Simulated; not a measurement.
# LuGaN2 (ordered alloy on rocksalt lattice): from bands to localised orbitals

Where do the localised orbitals of LuGaN2 (ordered alloy on rocksalt lattice) sit, how far are they spread, and how do the settings change that? Plan: PBE, anion s p, 6×6×6; PBE, anion s p, 4×4×4; PBE, anion s p, 8×8×8; PBE, anion p, 6×6×6; PBE, metal d and anion p, 6×6×6; PBE, metal d, 6×6×6; r2SCAN, anion s p, 6×6×6; r2SCAN, anion p, 6×6×6; r2SCAN, metal d, 6×6×6; HSE06, anion s p, 6×6×6 (level, trial orbitals, Wannier mesh).

Computed with an electronic-structure code (plane waves, PAW, unless a step's input says otherwise).

3 further runs of the same task are left out: 3 that didn't finish.

### Step 1. The structure to begin with

It takes space group R-3m (No. 166, trigonal). Conventional cell: a = 3.218 Å, b = 3.218 Å, c = 15.201 Å, α = 90.00°, β = 90.00°, γ = 120.00°. Ga (site symmetry -3m) is surrounded by 6 N at 2.20 Å. Lu (site symmetry -3m) has 6 N at 2.30 Å as nearest neighbours. N (site symmetry 3m) has 3 Ga at 2.20 Å and 3 Lu at 2.30 Å as nearest neighbours.

As a file:

```
CELL_PARAMETERS angstrom
1.60905 0.92899 5.06700
-1.60905 0.92899 5.06700
0.00000 -1.85797 5.06700
ATOMIC_POSITIONS crystal
Ga 0.00000 0.00000 0.00000
Lu 0.50000 0.50000 0.50000
N 0.25638 0.25638 0.25638
N 0.74362 0.74362 0.74362
```

The cell was relaxed beforehand with r2SCAN; those runs aren't shown. No run includes spin-orbit coupling, which matters for Lu.

### Step 2. PBE, anion s p, 6×6×6

input.yaml reads:

```yaml
crystal:
  lattice:
    - [1.6090532517, 0.928987328, 5.0670006812]
    - [-1.6090532517, 0.928987328, 5.0670006812]
    - [0.0, -1.857974656, 5.0670006812]
  atoms:
    - { symbol: Ga, position: [1.0, 0.0, 0.0] }
    - { symbol: Lu, position: [0.5, 0.5, 0.5] }
    - { symbol: "N", position: [0.256382637, 0.256382637, 0.256382637] }
    - { symbol: "N", position: [0.743617363, 0.743617363, 0.743617363] }
kpoints:
  mp_grid: { grid: [8, 8, 8] }
  band_path:
    path:
      - [[0.0, 0.0, 0.0], [0.5, 0.5, 0.5], [0.8109241311213, 0.1890758688787, 0.5]]
      - [[0.5, -0.1890758688787, 0.1890758688787], [0.5, 7.06388803123e-17, -8.135245671469e-17], [0.0, 0.0, 0.0], [0.3445379344393, -0.3445379344393, -4.323092624045e-17]]
      - [[0.6554620655607, 1.627313560611e-16, 0.3445379344393], [0.5, 5.4927524307e-17, 0.5], [0.0, 0.0, 0.0]]
    npoints: 10
hamiltonian:
  xc: pbe
scf:
  occupations: { method: fixed }
  n_extra_bands: 6
output:
  forces: false
  stress: false
  eigenvalues: true
  wannier:
    kmesh: [6, 6, 6]
    projections: [{ species: "N", l: s, shell: 2 }, { species: "N", l: p, shell: 2 }]
    minimise: true
    write_hr: true
    conv_tol: 1.0e-08
    max_iter: 3000
```

The run is started by

```
> dft run input.yaml --threads 4 --pin off --max-ram 3686MiB --backend cpu --events-out ev --progress --plain --runs-dir out
```

The program printed:

```text
Warning: RAYON_NUM_THREADS=4 ignored (pool sized by the plan → 4); use --threads N
basis.fft_grid_basis auto: the FFT boxes are laid along the combinations [[1, 0, -1], [0, 1, -1], [0, 0, 1]] of the cell's own vectors, 3.218, 3.218 and 5.397 Å long. The dense box has 24×24×40 points. Along the cell's own vectors, as sized, it would have 40×40×40, 2.78 times as many. Of the 12 symmetry operations that the crystal satisfies within crystal.symmetry.tolerance (time reversal apart; of a slab, those that keep its plane) the dense box along the cell's own vectors carries 12, and the one as laid loses 8 of those. basis.fft_grid_basis: typed keeps the cell's own vectors: state it where this run's energies or levels are differenced outside the engine with another run's, or held beside a run that keeps those vectors.
Lu: projections on atomic orbitals take those of the free atom [Kr 4d10] 4f14 5s2 5p6 5d1 6s2, of charge +0.00 (hamiltonian.pseudopotentials.projection_atoms); the dataset's partial waves leave at most 5.1e-5 of an orbital's norm unspanned inside its sphere
scf.n_extra_bands = 6 over 24 filled bands (N_el = 48.0): the run solves 30 bands
Engine: dft, aarch64-unknown-linux-gnu
Pseudopotentials: kind: paw
Pseudopotential: Ga, paw, valence charge 13, recommended cutoff 420 eV (normal), Ga.paw
Pseudopotential: Lu, paw, valence charge 25, recommended cutoff 420 eV (normal), Lu.paw
Pseudopotential: N, paw, valence charge 5, recommended cutoff 420 eV (normal), N.paw
Functional definition: PBE
  parameter kappa = 0.804
  parameter beta = 0.06672455060314922
  exchange = pbe_x(kappa = kappa, mu = beta*pi^2/3)
  correlation = pbe_c(beta = beta)
Crystal: 4 atoms, lattice volume = 45.445 Å³
Basis set: ecut = 420 eV, 899 PW (Γ), FFT grids on a1−a3, a2−a3, a3
Bands: 30, of which v1, the nominal top of the filled ones, is band 24 counted from 1 (23 counted from 0)
Symmetry: 12 space group operations
Space group: R-3m (ITA 166), of the structure as read, at distance tolerance 3.6e-5 Å
k-points: 65 of 512
Non-local potential: Ga, projectors of the file, l = 0: 2, l = 1: 2, l = 2: 3, l = 3: 1
Non-local potential: Lu, projectors of the file, l = 0: 3, l = 1: 2, l = 2: 2, l = 3: 3
Non-local potential: N, projectors of the file, l = 0: 2, l = 1: 2, l = 2: 1
PAW form: soft (Blöchl's): semilocal exchange-correlation on the pseudo side does not see the compensation charge
PAW one-centre angular grid: Ga, 590 points (default); XC on 64 Gauss nodes
PAW one-centre angular grid: Lu, 590 points (default); XC on 64 Gauss nodes
PAW one-centre angular grid: N, 110 points (default); XC on 64 Gauss nodes
Initial density: superposition of atomic densities (neutral atoms: chi_scale 0, normalization atom), corrected by the library's trained network
Initial wavefunctions: pseudopotential atomic-orbital guess
Functional: x = pbe(κ = 0.804, μ = 0.2195149727645171), c = pbe(β = 0.06672455060314922)
SCF iter   1: F=—  HF=-19286.558281 eV  |F-HF|=—  |Δ(HF+E_count)|=         —  Δρ=3.03e-3  dr2=2.25e-3  ethr=1.77e-3  ⟨swp⟩=5.0  Hψ=8088  notcnv=0  defer=214
preconditioner: auto → none  [insulator: Δε(μ)=1.485 eV  Ē_g=15.196 eV  n_scr=16 (ndim 8)  ℏωp=37.4 eV  f_vac=0.000  ε∞_Penn≈7.0]
SCF iter   2: F=—  HF=-19286.554388 eV  |F-HF|=—  |Δ(HF+E_count)|=   3.89e-3  Δρ=1.06e-3  dr2=2.61e-4  ethr=4.68e-6  ⟨swp⟩=3.1  Hψ=5846  notcnv=0  defer=260
SCF iter   3: F=—  HF=-19286.554349 eV  |F-HF|=—  |Δ(HF+E_count)|=   3.99e-5  Δρ=5.07e-4  dr2=6.70e-5  ethr=5.44e-7  ⟨swp⟩=3.2  Hψ=4626  notcnv=0  defer=260
SCF iter   4: F=—  HF=-19286.554335 eV  |F-HF|=—  |Δ(HF+E_count)|=   1.32e-5  Δρ=1.94e-4  dr2=1.17e-5  ethr=1.40e-7  ⟨swp⟩=3.2  Hψ=4058  notcnv=0  defer=253
SCF iter   5: F=—  HF=-19286.554332 eV  |F-HF|=—  |Δ(HF+E_count)|=   3.10e-6  Δρ=7.90e-5  dr2=2.48e-6  ethr=2.44e-8  ⟨swp⟩=3.0  Hψ=4219  notcnv=0  defer=248
SCF iter   6: F=-19286.554332 eV  HF=-19286.554332 eV  |F-HF|=4.51e-8  |Δ(HF+E_count)|=   3.72e-7  Δρ=2.18e-5  dr2=8.65e-8  ethr=2.08e-10  ⟨swp⟩=10.4  Hψ=12540  notcnv=0
SCF 1 converged in 6 iterations: F = -19286.554332 eV  dr2 = 8.65e-8
NSCF: frozen V_eff on 73 k-points
NSCF: frozen V_eff on 35 k-points
the Wannier pass solved 35 of the 216 points of its mesh, and has the states at the others by symmetry: states obtained by the crystal's operations at points that were solved too leave a residual of 4.58e-13 eV (read by the count's bands and the next), within 8.33e-6 eV
SCF converged after 6 iterations
Free energy (F): -19286.554332 eV
Harris-Foulkes:  -19286.554332 eV  (|F-HF|=4.51e-8)
Internal energy: -19286.554332 eV  (E = F + TS)
E sigma→0 (E₀):  -19286.554332 eV
Fermi energy:    15.568245 eV
--- Per-component energies (eV) ---
  E_band       = 203.795370
  E_kinetic    = 802.123235
  E_local      = -8021.480581  (includes V_loc(G=0)·N_el)
  E_nonlocal   = 1097.823641
  E_hartree    = 3454.711255
  E_xc         = -409.742135
  E_vxc        = -472.661106  (∫ρ·V_xc dr)
  E_paw        = -9625.466580  (= ΣΔE_a)
  E_vpaw       = -111.439138  (= ΣTr[D̂ρ^β])
  E_aug_tail   = 0.000050  (compensation charges beyond the density's cutoff)
  E_ewald      = -6584.523216
  E_smearing   = -0.000000  (= −TS)
  E_closure    = -0.000000  (closes the sum)
  Σ components = -19286.554332   (vs F -19286.554332, Δ=0.00e0)
--- Band table (eV; the first three rows and the last of 65) ---
  k-point 0: bands = ["-39.0618", "-10.1253", "-9.5111", "-9.5111", "-0.1164", "1.2343", "1.2582", "1.2582", "1.3421", "1.3421", "2.8697", "9.1129", "11.9913", "12.0208", "12.0208", "12.1757", "12.2664", "12.2664", "12.3339", "13.3688", "13.3688", "15.0325", "15.0325", "15.5682", "17.3330", "20.0244", "20.1782", "20.1782", "20.3658", "23.8294"]
  k-point 1: bands = ["-39.0535", "-10.0898", "-9.6639", "-9.5411", "0.1520", "1.1437", "1.2519", "1.2737", "1.3263", "1.3443", "2.9551", "9.3968", "11.9419", "11.9937", "12.0294", "12.1835", "12.2530", "12.2563", "12.2896", "12.7909", "13.3252", "14.0660", "14.8858", "15.3749", "18.2376", "19.4563", "20.5340", "20.6246", "21.1795", "23.0044"]
  k-point 2: bands = ["-39.0334", "-10.0243", "-9.9895", "-9.6128", "0.6944", "1.0343", "1.2874", "1.2902", "1.3174", "1.3712", "3.1429", "9.6925", "11.6634", "11.9439", "12.0534", "12.0999", "12.1994", "12.2432", "12.2498", "12.3082", "12.8442", "12.9916", "14.5206", "14.8411", "18.8288", "18.9511", "21.3698", "21.7020", "22.6678", "22.8865"]
  k-point 64: bands = ["-39.0618", "-10.1514", "-9.5116", "-9.5116", "0.7888", "1.2602", "1.2602", "1.3446", "1.3446", "1.3876", "1.4566", "10.6481", "12.0358", "12.0358", "12.1215", "12.1514", "12.2673", "12.2673", "12.3339", "12.8535", "13.2843", "13.2843", "15.1564", "15.1564", "18.6377", "19.6298", "20.2228", "20.2228", "20.9283", "22.2981"]
Wannier search: line search 1 of at most 3000: gauge-dependent spread (as the search counts it) 3.1524067 Å², largest recent change 3.1e-1 Å² and fall left 3.6e-3 Å² against conv_tol 1.0e-8 Å², 0 stops escaped
```

Wall time 4.3 s (4 threads of Arm Neoverse V1, shared host); peak memory 0.4 GiB.

wannier.win, as written (k points left out):

```
! dft wannier90 interface
! projections by site (counted from 0) and shell: 2 2S, 3 2S, 2 2P, 3 2P
! states of the run's bands (counted from 1): combinations of 5-24
! their least projectability: 0.6970
num_bands = 8
num_wann  = 8
num_iter  = 2000
conv_tol = 1e-8
conv_window = 5
guiding_centres = true
write_hr = true

begin unit_cell_cart
Ang
  1.6090532516918266  0.9289873280047187  5.0670006812
  -1.6090532516918266  0.9289873280047187  5.0670006812
  0.0  -1.8579746560094381  5.0670006812
end unit_cell_cart

begin atoms_frac
Ga  1.0  0.0  0.0
Lu  0.5  0.5  0.5
N  0.256382637  0.256382637  0.256382637
N  0.743617363  0.743617363  0.743617363
end atoms_frac

mp_grid = 6 6 6
```

wannier.win names the bands that the functions span: combinations of 5-24 (counted from 1; 24 are filled). Combinations are drawn from entangled bands, so such a model needn't follow any one band.

The head of wannier.spreads.toml:

```toml
omega_i_ang2 = 20.293208219679627
omega_d_ang2 = 0.06037752217405966
omega_od_ang2 = 1.5847365171784484
omega_total_ang2 = 21.938322259032134
least_projectability = 0.696956370277559
b_vectors_match_mmn = true
n_iter = 28
converged = true
rejected_fitted_steps = 0
```

The functions (centres in Å, on-site energies from the top of the filled bands):

```
n       x       y       z  spread (Å²)  on-site (eV)  nearest atoms  distance (Å)
1  -0.427   0.246   4.054        2.742        -5.808             N3          0.52
2   0.427  -0.246  11.147        2.742        -5.808             N4          0.52
3   0.000   0.000   3.504        2.744        -5.213             N3          0.39
4   0.427   0.246   4.054        2.742        -5.808             N3          0.52
5   0.000  -0.493   4.054        2.742        -5.808             N3          0.52
6   0.000   0.000  11.697        2.744        -5.213             N4          0.39
7  -0.427  -0.246  11.147        2.742        -5.808             N4          0.52
8   0.000   0.493  11.147        2.742        -5.808             N4          0.52
```

The largest hoppings ⟨m, 0|H|n, R⟩, one of each Hermitian pair (signs follow the phases of the functions):

```
m  n      R  distance (Å)  t (eV)
2  8  0 0 0          0.85  -2.467
4  5  0 0 0          0.85   2.467
1  4  0 0 0          0.85  -2.467
2  7  0 0 0          0.85   2.467
7  8  0 0 0          0.85   2.467
1  5  0 0 0          0.85   2.467
3  4  0 0 0          0.74   2.416
2  6  0 0 0          0.74  -2.416
```

Interpolated bands at the corners of the path, eV from the top of the filled bands:

```
point      e1      e2     e3     e4     e5     e6     e7     e8
    Γ  -15.68  -12.70  -6.46  -2.20  -2.20  -0.54  -0.54   0.00
    T  -14.75  -14.11  -4.84  -3.45  -2.28  -2.28  -0.41  -0.41
  H_2  -12.69  -12.37  -6.69  -4.84  -4.21  -4.15  -1.45  -1.00
  H_0  -12.69  -12.37  -6.69  -4.84  -4.21  -4.15  -1.45  -1.00
    L  -13.83  -11.84  -6.17  -5.75  -4.13  -3.38  -1.05  -0.54
    Γ  -15.68  -12.70  -6.46  -2.20  -2.20  -0.54  -0.54   0.00
  S_0  -12.54  -12.50  -6.71  -4.79  -4.28  -4.02  -1.64  -1.00
  S_2  -12.54  -12.50  -6.71  -4.79  -4.28  -4.02  -1.64  -1.00
    F  -13.05  -12.60  -7.33  -4.65  -2.10  -2.02  -1.81  -1.51
    Γ  -15.68  -12.70  -6.46  -2.20  -2.20  -0.54  -0.54   0.00
```

Along the path each interpolated band stays within 0.26, 0.16, 0.09, 0.36, 0.31, 0.26, 0.14, 0.05 eV of the nearest computed level, from the lowest band up.

### Step 3. PBE, anion s p, 4×4×4

input.yaml, as its differences from that of step 2:

```diff
@@ -28,3 +28,3 @@
   wannier:
-    kmesh: [6, 6, 6]
+    kmesh: [4, 4, 4]
     projections: [{ species: "N", l: s, shell: 2 }, { species: "N", l: p, shell: 2 }]
@@ -34 +34,5 @@
     max_iter: 3000
+  write_density: true
+  write_potential: true
+  elf: true
+  volumetric_format: npy
```

The run is started by

```
> dft run input.yaml --threads 4 --pin off --max-ram 3686MiB --backend cpu --events-out ev --progress --plain --runs-dir out
```

The program printed, cut to the lines that bear on the results:

```text
Warning: RAYON_NUM_THREADS=4 ignored (pool sized by the plan → 4); use --threads N
[...]
Lu: projections on atomic orbitals take those of the free atom [Kr 4d10] 4f14 5s2 5p6 5d1 6s2, of charge +0.00 (hamiltonian.pseudopotentials.projection_atoms); the dataset's partial waves leave at most 5.1e-5 of an orbital's norm unspanned inside its sphere
scf.n_extra_bands = 6 over 24 filled bands (N_el = 48.0): the run solves 30 bands
[...]
[... 1 set-up line as earlier in the session ...]
[...]
SCF converged after 6 iterations
Free energy (F): -19286.554332 eV
[...]
E sigma→0 (E₀):  -19286.554332 eV
Fermi energy:    15.568248 eV
[...]
--- Band table (eV; the first three rows and the last of 65) ---
[...]
Wannier search: line search 1 of at most 3000: gauge-dependent spread (as the search counts it) 2.8409163 Å², largest recent change 1.7e-1 Å² and fall left 3.3e-3 Å² against conv_tol 1.0e-8 Å², 0 stops escaped
```

Run time: 3.4 s. Hardware: 4 threads of Arm Neoverse V1, shared host; peak memory 0.4 GiB.

wannier.win names the bands that the functions span: combinations of 5-24 (counted from 1; 24 are filled). Combinations are drawn from entangled bands, so such a model needn't follow any one band.

The head of wannier.spreads.toml:

```toml
omega_i_ang2 = 15.121245904169157
omega_d_ang2 = 0.05304460092149377
omega_od_ang2 = 1.4317150079209284
omega_total_ang2 = 16.60600551301158
least_projectability = 0.7056710530959699
b_vectors_match_mmn = true
n_iter = 33
converged = true
rejected_fitted_steps = 0
```

The functions (centres in Å, on-site energies from the top of the filled bands):

```
n       x       y       z  spread (Å²)  on-site (eV)  nearest atoms  distance (Å)
1   0.423   0.244   4.056        2.064        -5.773             N3          0.51
2   0.423  -0.244  11.145        2.064        -5.773             N4          0.51
3   0.000   0.000   3.498        2.110        -5.356             N3          0.40
4  -0.423   0.244   4.056        2.064        -5.773             N3          0.51
5   0.000  -0.488   4.056        2.064        -5.773             N3          0.51
6   0.000   0.000  11.703        2.110        -5.356             N4          0.40
7  -0.423  -0.244  11.145        2.064        -5.773             N4          0.51
8   0.000   0.488  11.145        2.064        -5.773             N4          0.51
```

Along the path each interpolated band stays within 0.14, 0.15, 0.21, 0.31, 0.34, 0.25, 0.15, 0.11 eV of the nearest computed level, from the lowest band up.

### Step 4. PBE, anion s p, 8×8×8

input.yaml, as its differences from that of step 3:

```diff
@@ -28,3 +28,3 @@
   wannier:
-    kmesh: [4, 4, 4]
+    kmesh: [8, 8, 8]
     projections: [{ species: "N", l: s, shell: 2 }, { species: "N", l: p, shell: 2 }]
```

The run is started by

```
> dft run input.yaml --threads 4 --pin off --max-ram 3686MiB --backend cpu --events-out ev --progress --plain --runs-dir out
```

The program printed, cut to the lines that bear on the results:

```text
Warning: RAYON_NUM_THREADS=4 ignored (pool sized by the plan → 4); use --threads N
[...]
Lu: projections on atomic orbitals take those of the free atom [Kr 4d10] 4f14 5s2 5p6 5d1 6s2, of charge +0.00 (hamiltonian.pseudopotentials.projection_atoms); the dataset's partial waves leave at most 5.1e-5 of an orbital's norm unspanned inside its sphere
scf.n_extra_bands = 6 over 24 filled bands (N_el = 48.0): the run solves 30 bands
[...]
[... 1 set-up line as earlier in the session ...]
[...]
SCF converged after 6 iterations
Free energy (F): -19286.554332 eV
[...]
E sigma→0 (E₀):  -19286.554332 eV
Fermi energy:    15.568248 eV
[...]
--- Band table (eV; the first three rows and the last of 65) ---
[...]
Wannier search: line search 1 of at most 3000: gauge-dependent spread (as the search counts it) 3.3259440 Å², largest recent change 3.8e-1 Å² and fall left 2.8e-3 Å² against conv_tol 1.0e-8 Å², 0 stops escaped
```

It took 6.5 s on 4 threads of Arm Neoverse V1, shared host; peak memory 0.57 GiB.

wannier.win names the bands that the functions span: combinations of 5-24 (counted from 1; 24 are filled). Combinations are drawn from entangled bands, so such a model needn't follow any one band.

The head of wannier.spreads.toml:

```toml
omega_i_ang2 = 23.88340301681467
omega_d_ang2 = 0.06843233709988757
omega_od_ang2 = 1.6935259946914365
omega_total_ang2 = 25.64536134860599
least_projectability = 0.6684851573471047
b_vectors_match_mmn = true
n_iter = 29
converged = true
rejected_fitted_steps = 0
```

The functions (centres in Å, on-site energies from the top of the filled bands):

```
n       x       y       z  spread (Å²)  on-site (eV)  nearest atoms  distance (Å)
1  -0.426   0.246   4.056        3.222        -5.807             N3          0.52
2   0.426  -0.246  11.145        3.222        -5.807             N4          0.52
3   0.000   0.000   3.520        3.157        -5.222             N3          0.38
4   0.426   0.246   4.056        3.222        -5.807             N3          0.52
5   0.000  -0.492   4.056        3.222        -5.807             N3          0.52
6   0.000   0.000  11.681        3.157        -5.222             N4          0.38
7  -0.426  -0.246  11.145        3.222        -5.807             N4          0.52
8   0.000   0.492  11.145        3.222        -5.807             N4          0.52
```

Along the path each interpolated band stays within 0.10, 0.15, 0.08, 0.38, 0.37, 0.20, 0.06, 0.07 eV of the nearest computed level, from the lowest band up.

[end of part 1 of 4]
